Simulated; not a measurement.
# CH5BN2 (SMILES NC1BN1): HSE06/cc-pVDZ

What is the electronic atomisation energy of CH5BN2 at HSE06/cc-pVDZ? 

Program for the calculation: unnamed code.

66 further runs of the same task are left out: 66 set aside as unsound or not needed. Runs told in other sessions of the task aren't counted.

**1. The molecule**

CH5BN2: 9 atoms, total charge 0, spin state singlet. SMILES: `NC1BN1`. Geometry: relaxed at PBE0-D4/def2-TZVP. This is one conformer, not always the lowest.

Bond lengths: N1–C2 1.431 Å, C2–B3 1.561 Å, C2–N4 1.467 Å, B3–N4 1.341 Å, N1–H5 1.010 Å, N1–H6 1.010 Å, C2–H7 1.092 Å, B3–H8 1.184 Å, N4–H9 1.004 Å. Some angles: N1–C2–B3 121.1°, N1–C2–N4 117.3°, B3–C2–N4 52.5°, C2–B3–N4 60.2°, C2–N4–B3 67.4°, N1–C2–H7 115.1°, B3–C2–H7 121.0°, N4–C2–H7 113.6°, C2–N1–H5 112.4°, C2–N1–H6 112.7°.

**2. A single-point energy at HSE06/cc-pVDZ**

input.yaml reads:

```yaml
basis:
  gaussian: {orbitals: cc-pVDZ}
crystal:
  periodic: [false, false, false]
  atoms:
    - {symbol: N, position_ang: [0.142900, 1.194400, -0.640600]}
    - {symbol: C, position_ang: [-0.364200, -0.077200, -0.222300]}
    - {symbol: B, position_ang: [0.591200, -1.194100, 0.303200]}
    - {symbol: N, position_ang: [-0.130500, -0.469900, 1.171500]}
    - {symbol: H, position_ang: [0.784000, 1.117400, -1.417000]}
    - {symbol: H, position_ang: [-0.589900, 1.842600, -0.892400]}
    - {symbol: H, position_ang: [-1.366400, -0.317200, -0.582700]}
    - {symbol: H, position_ang: [1.414200, -2.039000, 0.194700]}
    - {symbol: H, position_ang: [-0.392800, -0.103200, 2.068300]}
accuracy: high
hamiltonian: {xc: hse06}
output: {orbitals: {seedname: orbitals}}
```

Launch:

```console
dft run input.yaml --threads 1 --pin off --max-ram 2610MiB --events-out events.jsonl --progress --plain --runs-dir runs
```

The log of the run:

```text
Warning: RAYON_NUM_THREADS=1 ignored (pool sized by the plan → 1); use --threads N
Functional definition: HSE06
  name "HSE06"
  parameter a = 0.25
  parameter omega = 0.11/bohr
  exchange = pbe_x - a*pbe_x_sr(omega) + a*exact_x_sr(omega)
  correlation = pbe_c
1915 factors; integrals over basis functions are off by at most 3.1e-9 eV
93 factors; integrals over basis functions are off by at most 1.6e-9 eV
mean field evaluation 1: about -4760.9230 eV, gradient 5.7e1 eV
mean field evaluation 2: about -4752.4176 eV, gradient 8.3e1 eV
mean field evaluation 4: about -4767.9873 eV, gradient 4.7e0 eV
mean field evaluation 8: about -4768.0281 eV, gradient 4.7e-2 eV
mean field evaluation 16: about -4768.0281 eV, gradient 2.5e-6 eV
mean field -4768.02807667 eV, -175.2217999321 hartree, gradient 6.8e-9 eV, S^2 0.000000; 0 other end points of the search recorded, 0 dependent functions left out
reference -4768.02807989 eV, -175.2218000505 hartree; 15, 15 occupied and 66, 66 virtual orbitals, 1915 factors
Total energy: -4768.02807989 eV, -175.2218000505 hartree
```

Wall time 6 s (1 thread of Arm Neoverse V1, shared host); peak memory 0.25 GiB.

**3. The B atom, same level**

molecule.yaml reads:

```yaml
crystal:
  periodic: [false, false, false]
  atoms:
    - {symbol: B, position_ang: [0.000000, 0.000000, 0.000000]}
basis:
  gaussian:
    orbitals: cc-pVDZ
magnetization:
  spin_polarized: true
  initial_magnetization: 1
hamiltonian:
  xc: hse06
accuracy: high
```

Run the same way, it converges to -24.61399 Eh (log not shown).

**4. The C atom, same level**

run.yaml reads:

```yaml
crystal:
  periodic: [false, false, false]
  atoms:
    - symbol: C
      position_ang: [0.000000, 0.000000, 0.000000]
basis:
  gaussian:
    orbitals: cc-pVDZ
accuracy: high
hamiltonian:
  xc: {name: HSE06}
magnetization:
  spin_polarized: true
  initial_magnetization: 2
```

Launch:

```console
dft run run.yaml --threads 1 --pin off --max-ram 2610MiB --events-out events.jsonl --progress --plain --runs-dir runs
```

The log of the run:

```text
Warning: RAYON_NUM_THREADS=1 ignored (pool sized by the plan → 1); use --threads N
[... 6 set-up lines as earlier in the session ...]
96 factors; integrals over basis functions are off by at most 1.3e-9 eV
35 factors; integrals over basis functions are off by at most 1.0e-9 eV
mean field evaluation 1: about -1028.4180 eV, gradient 3.5e0 eV
mean field evaluation 2: about -1028.4936 eV, gradient 9.5e-1 eV
mean field evaluation 4: about -1028.4999 eV, gradient 2.5e-1 eV
mean field evaluation 8: about -1028.5004 eV, gradient 2.7e-5 eV
mean field -1028.50036262 eV, -37.7966911837 hartree, gradient 8.8e-8 eV, S^2 2.002551; 0 other end points of the search recorded, 0 dependent functions left out
reference -1028.50036435 eV, -37.7966912472 hartree; 4, 2 occupied and 10, 12 virtual orbitals, 96 factors
Total energy: -1028.50036435 eV, -37.7966912472 hartree
```

It took 0.48 s on 1 thread of Arm Neoverse V1, shared host.

**5. The H atom**

molecule.yaml reads:

```yaml
crystal:
  periodic: [false, false, false]
  atoms:
    - {symbol: H, position_ang: [0.000000, 0.000000, 0.000000]}
basis:
  gaussian: {orbitals: cc-pVDZ}
hamiltonian: {xc: {name: HSE06}}
magnetization: {spin_polarized: true, initial_magnetization: 1}
accuracy: high
```

Run the same way, it converges to -0.50000 Eh (log not shown).

**6. The N atom**

job.yaml reads:

```yaml
basis:
  gaussian:
    orbitals: cc-pVDZ
crystal:
  periodic: [false, false, false]
  atoms:
    - {symbol: "N", position_ang: [0.000000, 0.000000, 0.000000]}
magnetization:
  spin_polarized: true
  initial_magnetization: 3
hamiltonian:
  xc: hse06
accuracy: high
```

Run the same way, it converges to -54.52802 Eh (log not shown).

**7. Results**

At HSE06/cc-pVDZ:

| quantity | value |
| --- | --- |
| molecule: total energy | -175.22180 Eh |
| molecule: HOMO energy | -6.14 eV |
| molecule: LUMO energy | 0.25 eV |
| molecule: HOMO–LUMO gap | 6.40 eV |
| B atom: total energy | -24.61399 Eh |
| B atom: ⟨S²⟩ | 0.753 |
| C atom: total energy | -37.79669 Eh |
| C atom: ⟨S²⟩ | 2.003 |
| H atom: total energy | -0.50000 Eh |
| H atom: ⟨S²⟩ | 0.750 |
| N atom: total energy | -54.52802 Eh |
| N atom: ⟨S²⟩ | 3.752 |
| electronic atomisation energy | 34.152 eV |

**Reading.** Taking the molecule apart into free atoms costs 34.15 eV (3295 kJ/mol), before zero-point energy and without spin-orbit coupling.
